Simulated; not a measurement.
Debugging a table of relaxed lattice constants and trends of a series on the CsCl structure: SrBe, SrCa, BaSr (the DFT code, driven from Python).

`series.py`:
```python
from dataclasses import dataclass

import dft as az
import numpy as np
import pandas as pd


@dataclass
class RunConfig:
    xc: str = "PBE"
    cutoff_ev: int = 450
    kspacing: float = 0.14


opts = RunConfig()


def cscl(A, B, a):
    return (
        az.Lattice.cubic(a)
        .space_group(221)
        .atom(A, (0, 0, 0))
        .atom(B, (0.5, 0.5, 0.5))
    )


def solve(name, crystal, relax=True):
    calc = (
        crystal.calculation()
        .functional(opts.xc)
        .basis(opts.cutoff_ev)
        .kpoints(spacing=opts.kspacing)
        .stress()
        .band_table()
    )
    if relax:
        calc = calc.relax(force_tolerance=0.03, max_steps=30, cell=True)
    return calc.run(threads=1)

def bulk_modulus(name, outcome, step=0.01):
    # B = -V dP/dV from the pressures of two uniformly scaled cells, atoms held at their fractions
    pressure = []
    for factor in (1 - step, 1.0, 1 + step):
        cell = az.Crystal(lattice=az.Lattice.of(outcome.lattice.cell_ang * factor ** (1 / 3)))
        for site in outcome.report["lattice"]["sites"]:
            cell = cell.atom(site["symbol"], site["position_frac"])
        pressure.append(np.trace(solve(name, cell, relax=False).report["stress_gpa"]) / 3)
    slope, bend = (pressure[0] - pressure[2]) / (2 * step), abs(pressure[0] + pressure[2] - 2 * pressure[1])
    # a jump of mesh or basis between the cells shows as a kink: no modulus then
    return float(slope) if bend < 12 * step**2 * abs(slope) + 0.15 and abs(pressure[1]) < 1.5 else float("nan")

def relaxed_twice(name, crystal):
    # the second pass draws mesh and plane waves anew for the relaxed cell
    first = solve(name, crystal)
    again = az.Crystal(lattice=az.Lattice.of(first.lattice.cell_ang))
    for site in first.report["lattice"]["sites"]:
        again = again.atom(site["symbol"], site["position_frac"])
    return solve(name, again)


def volume_per_atom(outcome):
    return abs(np.linalg.det(outcome.lattice.cell_ang)) / len(outcome.lattice.sites)

phases = {}
phases["SrBe"] = cscl("Sr", "Be", 3.63)
phases["SrCa"] = cscl("Sr", "Ca", 4.63)
phases["BaSr"] = cscl("Sr", "Ba", 5.11)

done = {}
for name, crystal in phases.items():
    done[name] = relaxed_twice(name, crystal)
    print(f"{name}: {done[name].report['energy_sigma0_ev']:.4f} eV, {len(done[name].lattice.sites)} atoms")

rows = [(name, float(np.linalg.norm(o.lattice.cell_ang[0])), volume_per_atom(o), bulk_modulus(name, o)) for name, o in done.items()]
print(pd.DataFrame(rows, columns=["compound", "a (A)", "V (A^3/atom)", "B (GPa)"]).round(4).to_string(index=False))
```

Running `python series.py` prints:
```text
Traceback (most recent call last):
  File "series.py", line 71, in <module>
    done[name] = relaxed_twice(name, crystal)
                 ~~~~~~~~~~~~~^^^^^^^^^^^^^^^
  File "series.py", line 54, in relaxed_twice
    first = solve(name, crystal)
  File "series.py", line 38, in solve
    return calc.run(threads=1)
           ~~~~~~~~^^^^^^^^^^^
  ...
dft.RefusalError: YAML parse error: `scf.occupations.method` is required: fixed only where the cell keeps a band gap throughout the run, explicit beside scf.occupations.values (under evaluate: without them), else a smearing such as fermi_dirac (scf.occupations.width is optional; its entry in the input reference gives the default)
```
(Library frames cut from the traceback.)

Why does it end like this?

The fault: the occupations aren't stated. The correction:

```diff
--- before
+++ after
@@ -12,2 +12,4 @@
     kspacing: float = 0.14
+    smearing: str = "fermi_dirac"
+    width_ev: float = 0.05
 
@@ -32,2 +34,3 @@
         .kpoints(spacing=opts.kspacing)
+        .occupations(opts.smearing, width=opts.width_ev)
         .stress()
```

The mended script runs so:

```console
$ python series.py
SrBe: -3635.8761 eV, 2 atoms
SrCa: -5361.0280 eV, 2 atoms
BaSr: -9493.7495 eV, 2 atoms
compound  a (A)  V (A^3/atom)  B (GPa)
    SrBe 3.7507       26.3813  32.5135
    SrCa 4.5747       47.8688  13.2356
    BaSr 4.9019       58.8944   9.9965
```

Total energies depend on the potentials; only differences at equal settings carry meaning. The bulk modulus is taken at fixed shape and positions, an upper value where these are free. Pressure is positive in compression. The cells are built on a prototype by substitution; a member may or may not take this structure in nature. Wall time of the script: 110 s on 1 thread of Arm Neoverse V2, with other jobs on the host, peak memory 0.57 GiB.
